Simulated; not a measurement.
# IrRu3: properties of a relaxed candidate

Aim: for this structure of IrRu3, compute bands, density of states and charges, tighten the relaxation, compute its phonons and get its elastic tensor.

Method: DFT PBE, scalar-relativistic, plane waves, PAW.

2 further runs of the same task are left out: 1 that didn't finish, 1 set aside as unsound or not needed. Runs told in other sessions of the task aren't counted.

## 1. Starting point

Symmetry: Cmmm, No. 65, orthorhombic system. Conventional cell: a = 5.409 Å, b = 7.651 Å, c = 2.702 Å, α = 90.00°, β = 90.00°, γ = 90.00°. Ru (site symmetry 2/m) is surrounded by 8 Ru at 2.70 Å and 4 Ir at 2.70 Å. Ru (site symmetry mmm) is surrounded by 10 Ru at 2.70 Å and 2 Ir at 2.70 Å. Ir (site symmetry mmm) is surrounded by 2 Ir at 2.70 Å and 10 Ru at 2.70 Å.

Coordinates:

```
Ru Ir
1.0
     2.70465   -3.82557    0.00000
     2.70465    3.82557    0.00000
     0.00000    0.00000    2.70154
Ru Ir
3 1
Direct
  0.00000 0.50000 0.00000
  0.50000 0.50000 0.50000
  0.50000 0.00000 0.00000
  0.00000 0.00000 0.50000
```

It is the end of an earlier relaxation with the same method, from a generated guess; it is a trial structure. At a tolerance of 0.05 Å it has space group Cmmm (No. 65); it has 13.98 Å³/atom, an uncorrected energy of +0.03 eV/atom over the elements.

## 2. Bands, states and charges

File input.yaml:

```yaml
crystal:
  lattice:
    - [2.7046523131, -3.8255725108, 0.0]
    - [2.7046523131, 3.8255725108, 0.0]
    - [0.0, 0.0, 2.7015369373]
  atoms:
    - { symbol: Ru, position: [0.0, 0.5, 0.0] }
    - { symbol: Ru, position: [0.5, 0.5, 0.5] }
    - { symbol: Ru, position: [0.5, 0.0, 0.0] }
    - { symbol: Ir, position: [0.0, 0.0, 0.5] }
basis:
  ecutwfc: 420
kpoints:
  mp_grid: { grid: [10, 10, 18] }
  band_path:
    path:
      - [[0.0, 0.0, 0.0], [-0.5, 0.5, 0.0], [-0.37495971, 0.62504029, 0.0]]
      - [[0.37495971, 0.37495971, 0.0], [0.0, 0.0, 0.0], [0.0, 0.0, 0.5], [0.37495971, 0.37495971, 0.5]]
      - [[-0.37495971, 0.62504029, 0.5], [-0.5, 0.5, 0.5], [-0.5, 0.5, 0.0]]
      - [[0.0, 0.0, 0.0], [0.0, 0.5, 0.0], [0.0, 0.5, 0.5], [0.0, 0.0, 0.5], [-0.5, 0.5, 0.5]]
    npoints: 14
hamiltonian:
  xc: pbe
scf:
  occupations: { method: gaussian, width: 0.1 }
  n_extra_bands: 10
output:
  forces: true
  stress: true
  eigenvalues: true
  populations: true
  dos: { projected: true, de: 0.02, nscf_kmesh: { grid: [12, 12, 22] } }
  bader: true
  write_density: true
  write_potential: true
  elf: true
  volumetric_format: npy
```

On the command line:

```sh
$ dft run input.yaml --threads 1 --pin off --max-ram 3072MiB --backend cpu --events-out ev --progress --plain --runs-dir out
```

Log:

```text
Warning: RAYON_NUM_THREADS=1 ignored (pool sized by the plan → 1); use --threads N
scf.n_extra_bands = 10 over 33 filled bands (N_el = 65.0): the run solves 43 bands
Engine: dft, x86_64-unknown-linux-gnu
Pseudopotentials: kind: paw
Pseudopotential: Ru, paw, valence charge 16, recommended cutoff 420 eV (normal), Ru.paw
Pseudopotential: Ir, paw, valence charge 17, recommended cutoff 420 eV (normal), Ir.paw
Functional definition: PBE
  parameter kappa = 0.804
  parameter beta = 0.06672455060314922
  exchange = pbe_x(kappa = kappa, mu = beta*pi^2/3)
  correlation = pbe_c(beta = beta)
Crystal: 4 atoms, lattice volume = 55.905 Å³
Basis set: ecut = 420 eV, 1081 PW (Γ), exchange–correlation on 64×64×40 points (8 copies of the dense FFT grid, shifted against one another)
Bands: 43, of which v1, the nominal top of the filled ones, is band 33 counted from 1 (32 counted from 0)
Symmetry: 8 space group operations
Space group: Cmmm (ITA 65), of the structure as read, at distance tolerance 3.8e-5 Å
k-points: 310 of 1800
Non-local potential: Ru, projectors of the file, l = 0: 3, l = 1: 2, l = 2: 2, l = 3: 1
Non-local potential: Ir, projectors of the file, l = 0: 3, l = 1: 2, l = 2: 2, l = 3: 1
PAW form: soft (Blöchl's): semilocal exchange-correlation on the pseudo side does not see the compensation charge
PAW one-centre angular grid: Ru, 590 points (default); XC on 64 Gauss nodes
PAW one-centre angular grid: Ir, 590 points (default); XC on 64 Gauss nodes
Initial density: superposition of atomic densities (neutral atoms: chi_scale 0, normalization atom), corrected by the library's trained network
Initial wavefunctions: pseudopotential atomic-orbital guess
Functional: x = pbe(κ = 0.804, μ = 0.2195149727645171), c = pbe(β = 0.06672455060314922)
SCF iter   1: F=—  HF=-29571.262023 eV  |F-HF|=—  |Δ(HF+E_count)|=         —  Δρ=5.75e-3  dr2=1.09e-2  ethr=1.77e-3  ⟨swp⟩=5.5  Hψ=45266  notcnv=0  defer=100
preconditioner: auto → Kerker (q_TF=auto, 2.798 Å⁻¹)  [metal: Δε(μ)=0.002 eV  Ē_g=8.233 eV  σ=0.100 eV  W_gap=0.01  n_scr=22 (ndim 8)  ℏωp=28.5 eV  f_vac=0.000  D(μ)=3.74/eV (n_scr^D=36)]
SCF iter   2: F=—  HF=-29571.265566 eV  |F-HF|=—  |Δ(HF+E_count)|=   3.54e-3  Δρ=3.20e-3  dr2=3.51e-3  ethr=1.68e-5  ⟨swp⟩=2.0  Hψ=24982  notcnv=0  defer=126
SCF iter   3: F=—  HF=-29571.266148 eV  |F-HF|=—  |Δ(HF+E_count)|=   5.81e-4  Δρ=2.99e-4  dr2=4.48e-5  ethr=5.41e-6  ⟨swp⟩=1.3  Hψ=12553  notcnv=0  defer=126
SCF iter   4: F=—  HF=-29571.266168 eV  |F-HF|=—  |Δ(HF+E_count)|=   2.06e-5  Δρ=9.72e-5  dr2=1.02e-5  ethr=6.90e-8  ⟨swp⟩=2.0  Hψ=21457  notcnv=0  defer=126
SCF iter   5: F=—  HF=-29571.266167 eV  |F-HF|=—  |Δ(HF+E_count)|=   1.55e-6  Δρ=2.77e-5  dr2=3.25e-7  ethr=1.58e-8  ⟨swp⟩=1.6  Hψ=13248  notcnv=0  defer=126
SCF iter   6: F=-29571.266167 eV  HF=-29571.266167 eV  |F-HF|=7.71e-9  |Δ(HF+E_count)|=   3.84e-8  Δρ=6.37e-6  dr2=1.85e-8  ethr=1.54e-10  ⟨swp⟩=11.7  Hψ=80481  notcnv=0
SCF 1 converged in 6 iterations: F = -29571.266167 eV  dr2 = 1.85e-8
NSCF: frozen V_eff on 158 k-points
NSCF: frozen V_eff on 516 k-points
SCF converged after 6 iterations
Free energy (F): -29571.266167 eV
Harris-Foulkes:  -29571.266167 eV  (|F-HF|=7.71e-9)
Internal energy: -29571.247472 eV  (E = F + TS)
E sigma→0 (E₀):  -29571.256819 eV
Entropy (-TS):   -0.018695 eV (-4.674 meV/atom)
Fermi energy:    23.481007 eV
--- Per-component energies (eV) ---
  E_band       = -273.700770
  E_kinetic    = 2162.935756
  E_local      = -4915.631844  (includes V_loc(G=0)·N_el)
  E_nonlocal   = 1102.002335
  E_hartree    = 1645.316896
  E_xc         = -839.075467
  E_vxc        = -1017.072040  (∫ρ·V_xc dr)
  E_paw        = -19605.414019  (= ΣΔE_a)
  E_vpaw       = -896.569834  (= ΣTr[D̂ρ^β])
  E_aug_tail   = -0.000470  (compensation charges beyond the density's cutoff)
  E_ewald      = -9121.380659
  E_smearing   = -0.018695  (= −TS)
  E_closure    = -0.000000  (closes the sum)
  Σ components = -29571.266167   (vs F -29571.266167, Δ=0.00e0)
--- Forces (eV/Å), atoms counted from 1 ---
  atom   1  Ru    -0.00000000     0.00000000     0.00000000
  atom   2  Ru     0.00000000     0.00000000     0.00000000
  atom   3  Ru     0.00000000     0.00000000     0.00000000
  atom   4  Ir     0.00000000     0.00000000     0.00000000
  max |Σ_I F_I| component: 1.26e-29 eV/Å
--- Stress (GPa, compression-positive) ---
       -0.000684       0.000000       0.000000
        0.000000      -0.000149       0.000000
        0.000000       0.000000      -0.000550
  P = ⅓ Tr σ = -0.0005 GPa (-0.005 kbar)
--- Band table (eV; the first three rows and the last of 310) ---
  k-point 0: bands = ["-69.0873", "-49.5236", "-49.4223", "-49.3569", "-25.9749", "-25.9593", "-25.7594", "-19.9224", "-19.6977", "-19.5927", "-19.2726", "-19.2647", "-19.1398", "-19.0471", "-19.0246", "-19.0119", "14.6157", "16.7792", "17.0033", "17.1598", "17.5195", "20.3133", "20.3727", "20.4754", "20.5608", "20.7734", "20.8288", "20.8938", "23.1264", "23.1281", "23.9505", "24.1343", "24.8962", "24.9624", "24.9754", "25.0244", "25.0541", "25.5114", "25.5158", "26.6310", "31.9102", "33.3040", "36.3029"]
  k-point 1: bands = ["-69.0866", "-49.5210", "-49.4207", "-49.3563", "-25.9730", "-25.9577", "-25.7727", "-19.9151", "-19.6920", "-19.5915", "-19.2871", "-19.2642", "-19.1556", "-19.0494", "-19.0300", "-19.0294", "14.7083", "16.8674", "17.0556", "17.2295", "17.5866", "20.3082", "20.3804", "20.3876", "20.6138", "20.8204", "20.8292", "20.8798", "23.0728", "23.1277", "23.4261", "23.5052", "24.8302", "24.8478", "24.9453", "25.0080", "25.4720", "25.6045", "25.6724", "27.3959", "31.8654", "33.2658", "35.8022"]
  k-point 2: bands = ["-69.0845", "-49.5133", "-49.4161", "-49.3547", "-25.9677", "-25.9531", "-25.8111", "-19.8935", "-19.6752", "-19.5877", "-19.3285", "-19.2630", "-19.2011", "-19.0821", "-19.0562", "-19.0440", "14.9790", "17.1070", "17.2194", "17.4300", "17.7869", "20.1264", "20.1413", "20.5798", "20.6491", "20.7563", "20.9506", "21.0475", "22.6449", "22.6620", "22.9540", "23.1440", "23.8681", "24.5554", "24.8950", "24.9602", "25.3551", "26.5977", "26.7158", "28.5994", "31.7362", "33.1602", "34.9153"]
  k-point 309: bands = ["-69.0637", "-49.4215", "-49.3692", "-49.3506", "-26.2031", "-25.9202", "-25.9103", "-19.9020", "-19.8485", "-19.7377", "-19.5835", "-19.3728", "-19.2625", "-19.1881", "-19.1784", "-19.1313", "16.6447", "16.7699", "16.8854", "17.1825", "17.3508", "17.6672", "20.3966", "20.5268", "20.6142", "20.7291", "23.9022", "24.1702", "24.8372", "24.9287", "24.9763", "25.0244", "25.0332", "25.0384", "25.4911", "25.5102", "25.5105", "25.5454", "26.6116", "26.6683", "31.6349", "33.3164", "35.9733"]
--- Löwdin populations: 4 sites ---
  site symbol       q [e]
     0     Ru     15.9681
     1     Ru     15.9386
     2     Ru     15.9681
     3     Ir     16.6527
  spilling = 0.007269 (of n_electrons = 65.000000)
--- Bader charges: 4 sites ---
  site symbol  charge [e]  shift [e]
     0     Ru      0.1274     0.0001
     1     Ru      0.0720     0.0001
     2     Ru      0.1274     0.0001
     3     Ir     -0.3268     0.0004
  estimated error of the sums over rays = 4.9e-4 e
```

It took 2 min on 1 thread of AMD EPYC 7R43 (Zen 3), shared host; peak memory 1 GiB.

Per atom:

```csv
atom,Löwdin electrons,Bader charge (e),Bader volume (Å³)
Ru1,15.97,+0.13,13.4
Ru2,15.94,+0.07,13.7
Ru3,15.97,+0.13,13.4
Ir4,16.65,-0.33,15.4
```

The Löwdin counts miss 0.47 of the 65 electrons, which the atomic orbitals do not span, so they are no charges.

From bands.tsv, the levels nearest the Fermi level at the path's corners, in eV from the Fermi level:

```
point  band 29  band 30  band 31  band 32  band 33  band 34  band 35  band 36
    Γ    -0.35    -0.35     0.47     0.65     1.42     1.48     1.49     1.54
    Y    -1.57    -1.32    -1.28    -1.03    -0.83    -0.82    -0.44    -0.39
   C0    -1.72    -1.67    -1.21    -1.17    -0.95    -0.04     0.01     0.43
   Σ0    -1.72    -1.67    -1.21    -1.17    -0.95    -0.04     0.01     0.43
    Γ    -0.35    -0.35     0.47     0.65     1.42     1.48     1.49     1.54
    Z    -1.62    -1.33    -0.87    -0.61    -0.60    -0.38     2.00     2.07
   A0     0.10     0.38     1.13     1.22     1.45     1.45     1.71     1.73
   E0     0.10     0.38     1.13     1.22     1.45     1.45     1.71     1.73
    T     1.36     1.45     1.50     1.54     1.55     1.56     2.01     2.03
    Y    -1.57    -1.32    -1.28    -1.03    -0.83    -0.82    -0.44    -0.39
    Γ    -0.35    -0.35     0.47     0.65     1.42     1.48     1.49     1.54
    S    -2.17    -2.15    -1.32    -0.90    -0.30    -0.23    -0.07    -0.06
    R    -1.33    -1.03    -0.91    -0.90     1.52     1.64     1.73     1.75
    Z    -1.62    -1.33    -0.87    -0.61    -0.60    -0.38     2.00     2.07
    T     1.36     1.45     1.50     1.54     1.55     1.56     2.01     2.03
```

States per cell in windows of 1 eV, from dos.tsv and pdos.tsv (zero at the Fermi level):

```csv
from,to,total,Ru 5s,Ru 4d,Ir 5d
-8,-7,0.47,0.20,0.05,0.03
-7,-6,1.77,0.31,0.72,0.43
-6,-5,5.51,0.67,2.97,1.69
-5,-4,4.49,0.20,2.89,1.29
-4,-3,4.76,0.17,3.19,1.24
-3,-2,6.58,0.28,4.76,1.32
-2,-1,4.58,0.20,3.24,0.95
-1,0,4.68,0.15,3.59,0.79
0,1,4.09,0.11,3.13,0.75
1,2,5.15,0.14,3.90,0.99
2,3,1.05,0.23,0.50,0.13
3,4,1.02,0.29,0.29,0.10
4,5,0.99,0.30,0.19,0.06
5,6,0.94,0.26,0.11,0.04
```

A further 32 or so states lie below the table's range.

Axes a, b and c in the maps are those of this run's conventional cell (a, b, c = 5.409, 7.651, 2.702 Å).

Density in a lattice plane of the grid's cell (edges 5.41 and 7.65 Å, at 0.500 of the third edge), which holds Ru and Ir.

Ten even steps from '0' (0.18 e/Å³) to '9' (10.09 e/Å³):
```
7620002686200026
2100000121000001
0000000000000000
0000000000000000
0000000000000000
0000000000000000
0000000000000000
2100000121000001
8620002676200026
9830003888300038
8620002676200026
2100000121000001
0000000000000000
0000000000000000
0000000000000000
0000000000000000
0000000000000000
2100000121000001
7620002686200026
8830003898300038
```
Columns run along the first of these edges and rows up along the second, over one cell in 16 and 20 even steps from the bottom left corner. Atoms in the plane (fractional): Ru at (0.00, 0.50), Ru at (0.50, 0.00), Ir at (0.00, 0.00), Ir at (0.50, 0.50).

ELF in the same plane.

Ten even steps from '0' (0.14) to '9' (0.67):
```
9962316999613269
7523322575223325
2233332111233332
1222232111232222
1122322111223221
1123222212222321
1123333222333321
7522332575233225
9961326999623169
0782338828833287
9961326999623169
7522332575233225
1123333222333321
1123222212222321
1122322111223221
1222232111232222
2233332111233332
7523322575223325
9962316999613269
2883328707823388
```
Columns run along the first of these edges and rows up along the second, over one cell in 16 and 20 even steps from the bottom left corner. Atoms in the plane (fractional): Ru at (0.00, 0.50), Ru at (0.50, 0.00), Ir at (0.00, 0.00), Ir at (0.50, 0.50).

Both are smooth fields of the valence electrons: close to the nuclei they are not physical.

(Part 1 of 4 ends here.)
